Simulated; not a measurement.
**AcO (zincblende): from the first guess to the electronic structure**

What volume does AcO (zincblende) take, and is it a metal or an insulator at this level? The pressure is brought towards zero step by step, and the electronic structure follows. This structure was made by substitution into a known type, so it needn't be the compound's stable form.

Program: an electronic-structure code. Level of theory: DFT r²SCAN, scalar-relativistic, plane waves, PAW (the target; the first runs use scalar-relativistic PBE). These are calculated values, not measurements.

1 further run of the same task is left out (it didn't finish).

## 1. The system as given

The structure is cubic, space group F-43m (No. 216). The conventional cell has a = 5.818 Å, b = 5.818 Å, c = 5.818 Å, α = 90.00°, β = 90.00°, γ = 90.00°. Ac (site symmetry -43m) has 4 O at 2.52 Å as nearest neighbours. Around O (site symmetry -43m) lie 4 Ac at 2.52 Å.

Coordinates:

```
Ac O
1.0
     0.00000    2.90884    2.90884
     2.90884    0.00000    2.90884
     2.90884    2.90884    0.00000
Ac O
1 1
Direct
  0.00000 0.00000 0.00000
  0.25000 0.25000 0.25000
```

## 2. At the starting volume (PBE, 6×6×6 mesh)

Contents of input.yaml:

```yaml
crystal:
  lattice:
    - [0.0, 2.908842967, 2.908842967]
    - [2.908842967, 0.0, 2.908842967]
    - [2.908842967, 2.908842967, 0.0]
  atoms:
    - { symbol: Ac, position: [0.0, 0.0, 0.0] }
    - { symbol: O, position: [0.25, 0.25, 0.25] }
basis:
  ecutwfc: 600
  ecutrho_ratio: 5
kpoints:
  mp_grid: { grid: [6, 6, 6] }
hamiltonian:
  xc: pbe
scf:
  occupations: { method: gaussian, width: 0.05 }
output:
  forces: true
  stress: true
  eigenvalues: true
```

The log of the run (excerpt; [...] marks lines left out):

```text
Warning: RAYON_NUM_THREADS=2 ignored (pool sized by the plan → 2); use --threads N
[...]
Pseudopotentials: kind: paw
Pseudopotential: Ac, paw, valence charge 21, recommended cutoff 590 eV (normal), Ac.paw
Pseudopotential: O, paw, valence charge 6, recommended cutoff 420 eV (normal), O.paw
Functional definition: PBE
[...]
Crystal: 2 atoms, lattice volume = 49.226 Å³
Basis set: ecut = 600 eV, 1639 PW (Γ), exchange–correlation on 80×80×80 points (8 copies of the dense FFT grid, shifted against one another)
Bands: 18, of which v1, the nominal top of the filled ones, is band 14 counted from 1 (13 counted from 0)
Symmetry: 24 space group operations
Space group: F-43m (ITA 216), of the structure as read, at distance tolerance 3.7e-5 Å
k-points: 16 of 216 (time reversal used)
[...]
SCF iter   1: F=—  HF=-16605.339856 eV  |F-HF|=—  |Δ(HF+E_count)|=         —  Δρ=9.21e-2  dr2=4.19e0  ethr=3.10e-3  ⟨swp⟩=10.4  Hψ=2120  notcnv=0
[...]
SCF iter   7: F=-16604.435169 eV  HF=-16604.435169 eV  |F-HF|=1.20e-9  |Δ(HF+E_count)|=   5.53e-8  Δρ=2.81e-6  dr2=2.53e-9  ethr=2.73e-10  ⟨swp⟩=3.0  Hψ=1215  notcnv=0
[...]
SCF converged after 7 iterations
Free energy (F): -16604.435169 eV
[...]
E sigma→0 (E₀):  -16604.430632 eV
Entropy (-TS):   -0.009074 eV (-4.537 meV/atom)
Fermi energy:    13.370812 eV
[...]
--- Forces (eV/Å), atoms counted from 1 ---
  atom   1  Ac     0.00000000    -0.00000000    -0.00000000
  atom   2  O     -0.00000000     0.00000000    -0.00000000
[...]
--- Stress (GPa, compression-positive) ---
        2.935144      -0.000000      -0.000000
       -0.000000       2.935144       0.000000
       -0.000000       0.000000       2.935144
  P = ⅓ Tr σ = 2.9351 GPa (29.351 kbar)
--- Band table (eV; the first three rows and the last of 16) ---
  k-point 0: bands = ["-61.2550", "-61.2550", "-61.2391", "-61.2391", "-61.2391", "-22.2328", "-5.7143", "-1.6379", "-1.6379", "-1.6379", "7.9288", "7.9288", "7.9288", "10.8962", "16.4670", "16.4670", "16.4670", "16.7435"]
[...]
```

Wall time 9.3 s (2 threads of an x86-64 CPU, shared host); peak memory 0.42 GiB.

This gives: volume 24.613 Å³/atom, pressure 2.94 GPa, a metal on this mesh.

## 3. Stepping to 25.629 Å³/atom (PBE, 6×6×6 mesh)

input.yaml, as its differences from that of step 2:

```diff
@@ -2,5 +2,5 @@
   lattice:
-    - [0.0, 2.908842967, 2.908842967]
-    - [2.908842967, 0.0, 2.908842967]
-    - [2.908842967, 2.908842967, 0.0]
+    - [0.0, 2.948328908, 2.948328908]
+    - [2.948328908, 0.0, 2.948328908]
+    - [2.948328908, 2.948328908, 0.0]
   atoms:
```

The log of the run (excerpt; [...] marks lines left out):

```text
Warning: RAYON_NUM_THREADS=2 ignored (pool sized by the plan → 2); use --threads N
[...]
[... 4 set-up lines as earlier in the session ...]
[...]
Crystal: 2 atoms, lattice volume = 51.258 Å³
Basis set: ecut = 600 eV, 1687 PW (Γ), exchange–correlation on 80×80×80 points (8 copies of the dense FFT grid, shifted against one another)
Bands: 18, of which v1, the nominal top of the filled ones, is band 14 counted from 1 (13 counted from 0)
[... 2 set-up lines as earlier in the session ...]
k-points: 16 of 216 (time reversal used)
[...]
SCF iter   1: F=—  HF=-16605.411148 eV  |F-HF|=—  |Δ(HF+E_count)|=         —  Δρ=9.49e-2  dr2=4.63e0  ethr=3.10e-3  ⟨swp⟩=10.1  Hψ=2100  notcnv=0
[...]
SCF iter   9: F=-16604.452349 eV  HF=-16604.452349 eV  |F-HF|=1.18e-8  |Δ(HF+E_count)|=   5.42e-8  Δρ=9.68e-6  dr2=8.34e-8  ethr=3.70e-10  ⟨swp⟩=8.3  Hψ=1931  notcnv=0
[...]
SCF converged after 9 iterations
Free energy (F): -16604.452349 eV
[...]
E sigma→0 (E₀):  -16604.447663 eV
Entropy (-TS):   -0.009372 eV (-4.686 meV/atom)
Fermi energy:    12.748722 eV
[...]
--- Forces (eV/Å), atoms counted from 1 ---
  atom   1  Ac     0.00000000    -0.00000000    -0.00000000
  atom   2  O     -0.00000000     0.00000000     0.00000000
[...]
--- Stress (GPa, compression-positive) ---
       -0.125984       0.000000      -0.000000
        0.000000      -0.125984       0.000000
       -0.000000       0.000000      -0.125984
  P = ⅓ Tr σ = -0.1260 GPa (-1.260 kbar)
--- Band table (eV; the first three rows and the last of 16) ---
  k-point 0: bands = ["-62.0013", "-62.0013", "-61.9852", "-61.9852", "-61.9852", "-22.9256", "-6.1461", "-2.3496", "-2.3496", "-2.3496", "7.5225", "7.5225", "7.5225", "10.3129", "15.8244", "15.8244", "15.8244", "16.0356"]
[...]
```

It took 10 s on 2 threads of an x86-64 CPU, shared host; peak memory 0.43 GiB.

Result: volume 25.629 Å³/atom, pressure -0.13 GPa, no gap.

## 4. First run at r²SCAN

input.yaml, as its differences from that of step 3:

```diff
@@ -12,5 +12,5 @@
 kpoints:
-  mp_grid: { grid: [6, 6, 6] }
+  mp_grid: { grid: [10, 10, 10] }
 hamiltonian:
-  xc: pbe
+  xc: r2scan
 scf:
```

The log of the run (excerpt; [...] marks lines left out):

```text
Warning: RAYON_NUM_THREADS=2 ignored (pool sized by the plan → 2); use --threads N
[...]
[... 2 set-up lines as earlier in the session ...]
Pseudopotential: O, paw, valence charge 6, recommended cutoff 500 eV (meta_gga), O.paw
Functional definition: r2SCAN
[...]
Crystal: 2 atoms, lattice volume = 51.258 Å³
Basis set: ecut = 600 eV, 1687 PW (Γ), exchange–correlation on 160×160×160 points (64 copies of the dense FFT grid, shifted against one another)
Bands: 18, of which v1, the nominal top of the filled ones, is band 14 counted from 1 (13 counted from 0)
[... 2 set-up lines as earlier in the session ...]
k-points: 47 of 1000 (time reversal used)
[...]
SCF iter   1: F=—  HF=-16614.436442 eV  |F-HF|=—  |Δ(HF+E_count)|=         —  Δρ=7.90e-2  dr2=2.96e0  dr2_τ=3.54e-2  ethr=3.10e-3  ⟨swp⟩=10.3  Hψ=6405  notcnv=0
[...]
SCF iter   9: F=-16614.006515 eV  HF=-16614.006515 eV  |F-HF|=1.79e-8  |Δ(HF+E_count)|=   2.28e-8  Δρ=8.05e-6  dr2=3.45e-8  dr2_τ=1.00e-9  ethr=3.70e-10  ⟨swp⟩=7.4  Hψ=5430  notcnv=0
[...]
SCF converged after 9 iterations
Free energy (F): -16614.006515 eV
[...]
E sigma→0 (E₀):  -16614.002218 eV
Entropy (-TS):   -0.008596 eV (-4.298 meV/atom)
Fermi energy:    12.860659 eV
[...]
--- Forces (eV/Å), atoms counted from 1 ---
  atom   1  Ac     0.00000000    -0.00000000    -0.00000000
  atom   2  O     -0.00000000     0.00000000    -0.00000000
[...]
--- Stress (GPa, compression-positive) ---
       -0.490218       0.000000      -0.000000
        0.000000      -0.490218       0.000000
       -0.000000       0.000000      -0.490218
  P = ⅓ Tr σ = -0.4902 GPa (-4.902 kbar)
--- Band table (eV; the first three rows and the last of 47) ---
  k-point 0: bands = ["-63.5105", "-63.5105", "-63.4923", "-63.4923", "-63.4923", "-23.8815", "-7.3386", "-2.8891", "-2.8891", "-2.8891", "7.2848", "7.2848", "7.2848", "10.4650", "16.1804", "16.1804", "16.1804", "16.4245"]
[...]
```

It took 34 s on 2 threads of an x86-64 CPU, shared host; peak memory 0.75 GiB.

This gives: volume 25.629 Å³/atom, pressure -0.49 GPa, a metal on this mesh.

## 5. Stepping to 25.526 Å³/atom

input.yaml, as its differences from that of step 4:

```diff
@@ -2,5 +2,5 @@
   lattice:
-    - [0.0, 2.948328908, 2.948328908]
-    - [2.948328908, 0.0, 2.948328908]
-    - [2.948328908, 2.948328908, 0.0]
+    - [0.0, 2.9443925496, 2.9443925496]
+    - [2.9443925496, 0.0, 2.9443925496]
+    - [2.9443925496, 2.9443925496, 0.0]
   atoms:
```

The log of the run (excerpt; [...] marks lines left out):

```text
Warning: RAYON_NUM_THREADS=2 ignored (pool sized by the plan → 2); use --threads N
[...]
[... 4 set-up lines as earlier in the session ...]
[...]
Crystal: 2 atoms, lattice volume = 51.053 Å³
Basis set: ecut = 600 eV, 1687 PW (Γ), exchange–correlation on 160×160×160 points (64 copies of the dense FFT grid, shifted against one another)
Bands: 18, of which v1, the nominal top of the filled ones, is band 14 counted from 1 (13 counted from 0)
[... 2 set-up lines as earlier in the session ...]
k-points: 47 of 1000 (time reversal used)
[...]
SCF iter   1: F=—  HF=-16614.432394 eV  |F-HF|=—  |Δ(HF+E_count)|=         —  Δρ=7.88e-2  dr2=2.94e0  dr2_τ=3.48e-2  ethr=3.10e-3  ⟨swp⟩=10.3  Hψ=6415  notcnv=0
[...]
SCF iter   9: F=-16614.006940 eV  HF=-16614.006940 eV  |F-HF|=1.33e-8  |Δ(HF+E_count)|=   2.43e-8  Δρ=8.23e-6  dr2=3.76e-8  dr2_τ=1.02e-9  ethr=3.70e-10  ⟨swp⟩=7.3  Hψ=5426  notcnv=0
[...]
SCF converged after 9 iterations
Free energy (F): -16614.006940 eV
[...]
E sigma→0 (E₀):  -16614.002678 eV
Entropy (-TS):   -0.008525 eV (-4.262 meV/atom)
Fermi energy:    12.922503 eV
[...]
--- Forces (eV/Å), atoms counted from 1 ---
  atom   1  Ac     0.00000000    -0.00000000    -0.00000000
  atom   2  O     -0.00000000     0.00000000     0.00000000
[...]
--- Stress (GPa, compression-positive) ---
       -0.198715      -0.000000      -0.000000
        0.000000      -0.198715       0.000000
       -0.000000       0.000000      -0.198715
  P = ⅓ Tr σ = -0.1987 GPa (-1.987 kbar)
--- Band table (eV; the first three rows and the last of 47) ---
  k-point 0: bands = ["-63.4366", "-63.4366", "-63.4184", "-63.4184", "-63.4184", "-23.8129", "-7.2970", "-2.8188", "-2.8188", "-2.8188", "7.3237", "7.3237", "7.3237", "10.5226", "16.2439", "16.2439", "16.2439", "16.4941"]
[...]
```

Run time: 36 s. Hardware: 2 threads of an x86-64 CPU, shared host; peak memory 0.74 GiB.

In short: volume 25.526 Å³/atom, pressure -0.20 GPa, metallic.

## 6. Next volume: 25.458 Å³/atom

input.yaml, as its differences from that of step 5:

```diff
@@ -2,5 +2,5 @@
   lattice:
-    - [0.0, 2.9443925496, 2.9443925496]
-    - [2.9443925496, 0.0, 2.9443925496]
-    - [2.9443925496, 2.9443925496, 0.0]
+    - [0.0, 2.9417522507, 2.9417522507]
+    - [2.9417522507, 0.0, 2.9417522507]
+    - [2.9417522507, 2.9417522507, 0.0]
   atoms:
```

The log of the run (excerpt; [...] marks lines left out):

```text
Warning: RAYON_NUM_THREADS=2 ignored (pool sized by the plan → 2); use --threads N
[...]
[... 4 set-up lines as earlier in the session ...]
[...]
Crystal: 2 atoms, lattice volume = 50.915 Å³
Basis set: ecut = 600 eV, 1687 PW (Γ), exchange–correlation on 160×160×160 points (64 copies of the dense FFT grid, shifted against one another)
Bands: 18, of which v1, the nominal top of the filled ones, is band 14 counted from 1 (13 counted from 0)
[... 2 set-up lines as earlier in the session ...]
k-points: 47 of 1000 (time reversal used)
[...]
SCF iter   1: F=—  HF=-16614.429560 eV  |F-HF|=—  |Δ(HF+E_count)|=         —  Δρ=7.87e-2  dr2=2.92e0  dr2_τ=3.44e-2  ethr=3.10e-3  ⟨swp⟩=10.3  Hψ=6403  notcnv=0
[...]
SCF iter   9: F=-16614.007035 eV  HF=-16614.007035 eV  |F-HF|=1.45e-8  |Δ(HF+E_count)|=   1.83e-8  Δρ=8.36e-6  dr2=3.85e-8  dr2_τ=1.05e-9  ethr=3.70e-10  ⟨swp⟩=7.1  Hψ=5348  notcnv=0
[...]
SCF converged after 9 iterations
Free energy (F): -16614.007035 eV
[...]
E sigma→0 (E₀):  -16614.002798 eV
Entropy (-TS):   -0.008474 eV (-4.237 meV/atom)
Fermi energy:    12.964165 eV
[...]
--- Forces (eV/Å), atoms counted from 1 ---
  atom   1  Ac     0.00000000    -0.00000000    -0.00000000
  atom   2  O     -0.00000000     0.00000000     0.00000000
[...]
--- Stress (GPa, compression-positive) ---
       -0.000582       0.000000      -0.000000
       -0.000000      -0.000582       0.000000
       -0.000000       0.000000      -0.000582
  P = ⅓ Tr σ = -0.0006 GPa (-0.006 kbar)
--- Band table (eV; the first three rows and the last of 47) ---
  k-point 0: bands = ["-63.3868", "-63.3868", "-63.3686", "-63.3686", "-63.3686", "-23.7668", "-7.2689", "-2.7714", "-2.7714", "-2.7714", "7.3499", "7.3499", "7.3499", "10.5614", "16.2866", "16.2866", "16.2866", "16.5410"]
[...]
```

Run time: 32 s. Hardware: 2 threads of an x86-64 CPU, shared host; peak memory 0.75 GiB.

Result: volume 25.458 Å³/atom, pressure 0.00 GPa, no gap.

## 7. The way to zero pressure

```
step   level      mesh  relaxed  volume (Å³/atom)  pressure (GPa)
   2     PBE     6×6×6  nothing            24.613            2.94
   3     PBE     6×6×6  nothing            25.629           -0.13
   4  r²SCAN  10×10×10  nothing            25.629           -0.49
   5  r²SCAN  10×10×10  nothing            25.526           -0.20
   6  r²SCAN  10×10×10  nothing            25.458            0.00
```

How the cell compares, before and after:

| cell as typed | before | after | change |
| --- | --- | --- | --- |
| a (Å) | 4.114 | 4.160 | +1.1 % |
| b (Å) | 4.114 | 4.160 | +1.1 % |
| c (Å) | 4.114 | 4.160 | +1.1 % |
| volume (Å³/atom) | 24.613 | 25.458 | +3.4 % |
| shortest distance (Å) | 2.519 | 2.548 | +1.1 % |
| space group | F-43m | F-43m | same |

[end of part 1 of 2]
